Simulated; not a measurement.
# GaCuSe2 (I-III-VI2 or I-V-VI2 ordering on rocksalt lattice): maximally localised Wannier functions, part 2 of 4

Aim: build maximally localised Wannier functions for GaCuSe2 (I-III-VI2 or I-V-VI2 ordering on rocksalt lattice) from several sets of trial orbitals, and check spreads and centres, and how well the models interpolate the bands. The runs, in order: PBE, anion s p, 6×6×6; PBE, anion s p, 4×4×4; PBE, anion s p, 8×8×8; PBE, anion p, 6×6×6; PBE, metal d and anion p, 6×6×6; PBE, metal d, 6×6×6; r2SCAN, anion s p, 6×6×6; r2SCAN, metal d, 6×6×6; r2SCAN, metal d and anion p, 6×6×6 (level, trial orbitals, Wannier mesh).

Plane waves, PAW; no spin polarisation. Earlier steps stand in the parts before.

**5. PBE, anion p, 6×6×6**

input.yaml reads:

```yaml
crystal:
  lattice:
    - [1.8586133355, 1.0730709096, 6.0736081975]
    - [-1.8586133355, 1.0730709096, 6.0736081975]
    - [0.0, -2.1461418192, 6.0736081975]
  atoms:
    - { symbol: Cu, position: [1.0, 0.0, 0.0] }
    - { symbol: Ga, position: [0.5, 0.5, 0.5] }
    - { symbol: Se, position: [0.2513530218, 0.2513530218, 0.2513530218] }
    - { symbol: Se, position: [0.7486469782, 0.7486469782, 0.7486469782] }
kpoints:
  mp_grid: { grid: [6, 6, 6] }
  band_path:
    path:
      - [[0.0, 0.0, 0.0], [0.5, 0.5, 0.5], [0.8125233353157, 0.1874766646843, 0.5]]
      - [[0.5, -0.1874766646843, 0.1874766646843], [0.5, -1.634469107337e-16, 1.325057156981e-17], [0.0, 0.0, 0.0], [0.3437383323422, -0.3437383323422, 8.721355420607e-18]]
      - [[0.6562616676578, -4.417784978179e-17, 0.3437383323422], [0.5, 2.650114313962e-17, 0.5], [0.0, 0.0, 0.0]]
    npoints: 10
hamiltonian:
  xc: pbe
scf:
  occupations: { method: fermi_dirac, width: 0.02 }
  n_extra_bands: 6
output:
  forces: false
  stress: false
  eigenvalues: true
  wannier:
    kmesh: [6, 6, 6]
    projections: [{ species: Se, l: p, shell: 4 }]
    minimise: true
    write_hr: true
    conv_tol: 1.0e-08
    max_iter: 3000
```

Launch:

```console
$ dft run input.yaml --threads 4 --pin off --max-ram 3686MiB --backend cpu --events-out ev --progress --plain --runs-dir out
```

The log of the run:

```text
Warning: RAYON_NUM_THREADS=4 ignored (pool sized by the plan → 4); use --threads N
basis.fft_grid_basis auto: the FFT boxes are laid along the combinations [[1, 0, -1], [0, 1, -1], [0, 0, 1]] of the cell's own vectors, 3.717, 3.717 and 6.442 Å long. The dense box has 25×25×45 points. Along the cell's own vectors, as sized, it would have 45×45×45, 3.24 times as many. Of the 12 symmetry operations that the crystal satisfies within crystal.symmetry.tolerance (time reversal apart; of a slab, those that keep its plane) the dense box along the cell's own vectors carries 12, and the one as laid loses 8 of those. basis.fft_grid_basis: typed keeps the cell's own vectors: state it where this run's energies or levels are differenced outside the engine with another run's, or held beside a run that keeps those vectors.
scf.n_extra_bands = 6 over 32 filled bands (N_el = 64.0): the run solves 38 bands
Engine: dft, aarch64-unknown-linux-gnu
Pseudopotentials: kind: paw
Pseudopotential: Cu, paw, valence charge 19, recommended cutoff 420 eV (normal), Cu.paw
Pseudopotential: Ga, paw, valence charge 13, recommended cutoff 420 eV (normal), Ga.paw
Pseudopotential: Se, paw, valence charge 16, recommended cutoff 420 eV (normal), Se.paw
Functional definition: PBE
  parameter kappa = 0.804
  parameter beta = 0.06672455060314922
  exchange = pbe_x(kappa = kappa, mu = beta*pi^2/3)
  correlation = pbe_c(beta = beta)
Crystal: 4 atoms, lattice volume = 72.680 Å³
Basis set: ecut = 420 eV, 1443 PW (Γ), FFT grids on a1−a3, a2−a3, a3
Bands: 38, of which v1, the nominal top of the filled ones, is band 32 counted from 1 (31 counted from 0)
Symmetry: 12 space group operations
Space group: R-3m (ITA 166), of the structure as read, at distance tolerance 4.2e-5 Å
k-points: 32 of 216
Non-local potential: Cu, projectors of the file, l = 0: 3, l = 1: 2, l = 2: 3, l = 3: 1
Non-local potential: Ga, projectors of the file, l = 0: 2, l = 1: 2, l = 2: 3, l = 3: 1
Non-local potential: Se, projectors of the file, l = 0: 2, l = 1: 2, l = 2: 3, l = 3: 1
PAW form: soft (Blöchl's): semilocal exchange-correlation on the pseudo side does not see the compensation charge
PAW one-centre angular grid: Cu, 590 points (default); XC on 64 Gauss nodes
PAW one-centre angular grid: Ga, 590 points (default); XC on 64 Gauss nodes
PAW one-centre angular grid: Se, 590 points (default); XC on 64 Gauss nodes
Initial density: superposition of atomic densities (neutral atoms: chi_scale 0, normalization atom), corrected by the library's trained network
Initial wavefunctions: pseudopotential atomic-orbital guess
Functional: x = pbe(κ = 0.804, μ = 0.2195149727645171), c = pbe(β = 0.06672455060314922)
SCF iter   1: F=—  HF=-21347.292080 eV  |F-HF|=—  |Δ(HF+E_count)|=         —  Δρ=3.85e-3  dr2=5.93e-3  ethr=1.77e-3  ⟨swp⟩=5.2  Hψ=4276  notcnv=0
preconditioner: auto → Kerker (q_TF=auto, 2.671 Å⁻¹)  [metal: Δε(μ)=0.044 eV  Ē_g=12.047 eV  σ=0.020 eV  W_gap=0.45  n_scr=28 (ndim 8)  ℏωp=26.1 eV  f_vac=0.006  D(μ)=2.72/eV (n_scr^D=22)]
SCF iter   2: F=—  HF=-21347.291637 eV  |F-HF|=—  |Δ(HF+E_count)|=   4.43e-4  Δρ=1.75e-3  dr2=1.61e-3  ethr=9.26e-6  ⟨swp⟩=2.0  Hψ=2128  notcnv=0  defer=40
SCF iter   3: F=—  HF=-21347.291446 eV  |F-HF|=—  |Δ(HF+E_count)|=   1.92e-4  Δρ=1.05e-3  dr2=5.65e-4  ethr=2.52e-6  ⟨swp⟩=2.1  Hψ=1511  notcnv=0  defer=40
SCF iter   4: F=—  HF=-21347.291332 eV  |F-HF|=—  |Δ(HF+E_count)|=   1.13e-4  Δρ=1.79e-4  dr2=3.48e-5  ethr=8.83e-7  ⟨swp⟩=2.0  Hψ=1509  notcnv=0  defer=40
SCF iter   5: F=—  HF=-21347.291340 eV  |F-HF|=—  |Δ(HF+E_count)|=   7.31e-6  Δρ=8.95e-5  dr2=1.32e-5  ethr=5.44e-8  ⟨swp⟩=2.2  Hψ=1855  notcnv=0  defer=40
SCF iter   6: F=—  HF=-21347.291339 eV  |F-HF|=—  |Δ(HF+E_count)|=   4.82e-7  Δρ=3.31e-5  dr2=1.80e-6  ethr=2.07e-8  ⟨swp⟩=2.2  Hψ=1958  notcnv=0  defer=40
SCF iter   7: F=—  HF=-21347.291339 eV  |F-HF|=—  |Δ(HF+E_count)|=   3.91e-7  Δρ=1.79e-5  dr2=6.82e-7  ethr=2.82e-9  ⟨swp⟩=2.0  Hψ=2073  notcnv=0  defer=40
SCF iter   8: F=—  HF=-21347.291339 eV  |F-HF|=—  |Δ(HF+E_count)|=   6.37e-8  Δρ=1.11e-5  dr2=1.29e-7  ethr=1.07e-9  ⟨swp⟩=2.0  Hψ=1731  notcnv=0  defer=40
SCF iter   9: F=-21347.291339 eV  HF=-21347.291339 eV  |F-HF|=1.82e-8  |Δ(HF+E_count)|=   3.06e-8  Δρ=3.72e-6  dr2=1.69e-8  ethr=1.56e-10  ⟨swp⟩=6.1  Hψ=3644  notcnv=0
SCF 1 converged in 9 iterations: F = -21347.291339 eV  dr2 = 1.69e-8
NSCF: frozen V_eff on 73 k-points
NSCF: frozen V_eff on 35 k-points
WARN: eigensolver did not converge (k=0): 1 band(s) unlocked after 20 sweeps at ethr=1.61e-12 eV (storage-precision floor; scheduled 1.00e-12 eV) (lowest unlocked band 37, counted from 0; max residual 5.58e-6 eV among the unlocked bands, 5.58e-6 eV over every band; other slots of this pass that fall short are told together in one closing line; warning suppressed until the next SCF loop or pass starts)
the Wannier pass solved 35 of the 216 points of its mesh, and has the states at the others by symmetry: states obtained by the crystal's operations at points that were solved too leave a residual of 3.72e-13 eV (read by the count's bands and the next), within 8.33e-6 eV
NSCF: frozen V_eff on 35 k-points
the Wannier pass solved 35 of the 216 points of its mesh, and has the states at the others by symmetry: states obtained by the crystal's operations at points that were solved too leave a residual of 5.42e-13 eV (read by the count's bands and the next), within 8.33e-6 eV
SCF converged after 9 iterations
Free energy (F): -21347.291339 eV
Harris-Foulkes:  -21347.291339 eV  (|F-HF|=1.82e-8)
Internal energy: -21347.287485 eV  (E = F + TS)
E sigma→0 (E₀):  -21347.289412 eV
Entropy (-TS):   -0.003854 eV (-0.963 meV/atom)
Fermi energy:    11.212941 eV
--- Per-component energies (eV) ---
  E_band       = -1144.203753
  E_kinetic    = 652.793703
  E_local      = -10976.651286  (includes V_loc(G=0)·N_el)
  E_nonlocal   = -366.843252
  E_hartree    = 5177.895918
  E_xc         = -366.074262
  E_vxc        = -368.698424  (∫ρ·V_xc dr)
  E_paw        = -7482.735321  (= ΣΔE_a)
  E_vpaw       = -440.601373  (= ΣTr[D̂ρ^β])
  E_aug_tail   = -0.001126  (compensation charges beyond the density's cutoff)
  E_ewald      = -7985.671859
  E_smearing   = -0.003854  (= −TS)
  E_closure    = 0.000000  (closes the sum)
  Σ components = -21347.291339   (vs F -21347.291339, Δ=0.00e0)
--- Band table (eV; the first three rows and the last of 32) ---
  k-point 0: bands = ["-100.8206", "-58.2373", "-58.2041", "-58.2041", "-36.5044", "-36.5044", "-36.5043", "-36.5043", "-36.5008", "-36.5008", "-36.4999", "-36.4999", "-36.4984", "-36.4981", "-3.6578", "-3.6578", "-3.6278", "-3.6028", "-3.6028", "-3.5154", "-1.9165", "3.8342", "8.0092", "8.0092", "8.9547", "8.9592", "8.9592", "10.2115", "10.2115", "10.2199", "11.2462", "11.2462", "11.3989", "13.9747", "15.3031", "15.3031", "17.5256", "19.4145"]
  k-point 1: bands = ["-100.8206", "-58.2373", "-58.2042", "-58.2041", "-36.5044", "-36.5043", "-36.5042", "-36.5041", "-36.5008", "-36.5007", "-36.5000", "-36.5000", "-36.4983", "-36.4980", "-3.7222", "-3.6519", "-3.6200", "-3.6088", "-3.5993", "-3.2267", "-1.7243", "4.1851", "7.3887", "7.9713", "8.0904", "8.8335", "8.9518", "9.1030", "9.4737", "10.1010", "10.4297", "10.7485", "13.1310", "14.1996", "15.9553", "16.2264", "17.6670", "18.1477"]
  k-point 2: bands = ["-100.8206", "-58.2373", "-58.2045", "-58.2042", "-36.5045", "-36.5043", "-36.5039", "-36.5038", "-36.5007", "-36.5005", "-36.5003", "-36.5001", "-36.4980", "-36.4978", "-3.8305", "-3.6465", "-3.6242", "-3.5989", "-3.5855", "-2.4619", "-1.4054", "4.6643", "6.1751", "6.3926", "7.7621", "8.1402", "8.8284", "8.9594", "9.2526", "9.7243", "10.1748", "10.2876", "12.2496", "13.8930", "16.4594", "17.3943", "17.4674", "18.4373"]
  k-point 31: bands = ["-100.8206", "-58.2373", "-58.2041", "-58.2041", "-36.5044", "-36.5044", "-36.5044", "-36.5044", "-36.5004", "-36.5004", "-36.5003", "-36.5003", "-36.4983", "-36.4983", "-3.6576", "-3.6576", "-3.6278", "-3.6028", "-3.6028", "-3.0067", "-2.6989", "5.7013", "6.6752", "8.0066", "8.0066", "8.9541", "8.9541", "9.2268", "10.2803", "10.2803", "11.0540", "11.0540", "13.5209", "14.2459", "16.2624", "16.2624", "17.2294", "18.1570"]
Wannier search: line search 1 of at most 3000: gauge-dependent spread (as the search counts it) 0.7963418 Å², largest recent change 8.4e-2 Å² and fall left 6.9e-5 Å² against conv_tol 1.0e-8 Å², 0 stops escaped
WARN: <dir> 76 periodic images of 72 elements of H(R) lie 4.88e-4 to 1.95e-3 Å beyond their element's nearest image, near the 9.77e-4 Å window within which an element is shared among its images; whether they share it moves the interpolated H(k) by 4.9e-2 eV (Frobenius norm, root mean square over the Brillouin zone); at the model's own mesh points H(k) does not change
```

Run time: 6.7 s. Hardware: 4 threads of Arm Neoverse V2, shared host; peak memory 0.56 GiB.

The eigensolver's warning concerns residuals under 0.0001 eV, too small to move the results.

wannier.win names the bands that the functions span: combinations of 22-33 (counted from 1; 32 are filled by count, though the bands overlap). Combinations are drawn from entangled bands, so such a model needn't follow any one band.

The head of wannier.spreads.toml:

```toml
omega_i_ang2 = 27.199229382530348
omega_d_ang2 = 0.03402375950293593
omega_od_ang2 = 0.7619318900590812
omega_total_ang2 = 27.995185032092365
least_projectability = 0.6612971935358695
b_vectors_match_mmn = true
n_iter = 40
converged = true
rejected_fitted_steps = 2
```

The functions (centres in Å, on-site energies from the highest level of the last filled band):

```csv
n,x,y,z,spread (Å²),on-site (eV),nearest atoms,distance (Å)
1,-0.005,-0.001,4.513,4.878,-3.718,Se3,0.07
2,0.038,-0.037,4.507,4.562,-3.683,Se3,0.09
3,-0.031,0.038,4.507,4.557,-3.689,Se3,0.09
4,-0.005,0.001,13.708,4.878,-3.718,Se4,0.07
5,0.038,0.037,13.714,4.562,-3.683,Se4,0.09
6,-0.031,-0.038,13.714,4.557,-3.689,Se4,0.09
```

The largest hoppings ⟨m, 0|H|n, R⟩, one of each Hermitian pair (signs follow the phases of the functions):

```csv
m,n,R,distance (Å),t (eV)
6,6,0 1 -1,3.72,0.920
3,3,1 0 -1,3.72,0.920
2,2,1 -1 0,3.72,0.807
5,5,1 -1 0,3.72,0.807
4,1,1 1 0,3.65,0.717
4,1,0 1 1,3.65,0.710
4,1,1 0 1,3.65,0.710
3,2,0 1 -1,3.62,-0.590
```

Interpolated bands at the corners of the path, eV from the highest level of the last filled band:

```csv
point,e1,e2,e3,e4,e5,e6
Γ,-7.55,-1.18,-1.18,-1.18,-0.22,-0.22
T,-5.61,-4.67,-1.11,-1.11,-0.43,-0.43
H_2,-6.72,-5.80,-4.86,-4.69,-2.73,-2.57
H_0,-6.72,-5.79,-4.86,-4.68,-2.75,-2.55
L,-6.91,-6.07,-4.46,-3.51,-2.46,-2.21
Γ,-7.55,-1.18,-1.18,-1.18,-0.22,-0.22
S_0,-6.97,-5.64,-5.22,-4.38,-3.24,-2.37
S_2,-6.97,-5.64,-5.22,-4.39,-3.23,-2.38
F,-7.67,-6.04,-3.31,-3.31,-0.19,-0.14
Γ,-7.55,-1.18,-1.18,-1.18,-0.22,-0.22
```

Along the path each interpolated band stays within 0.81, 0.28, 0.40, 0.44, 0.62, 0.40 eV of the nearest computed level, from the lowest band up.

(Part 2 of 4 ends here.)
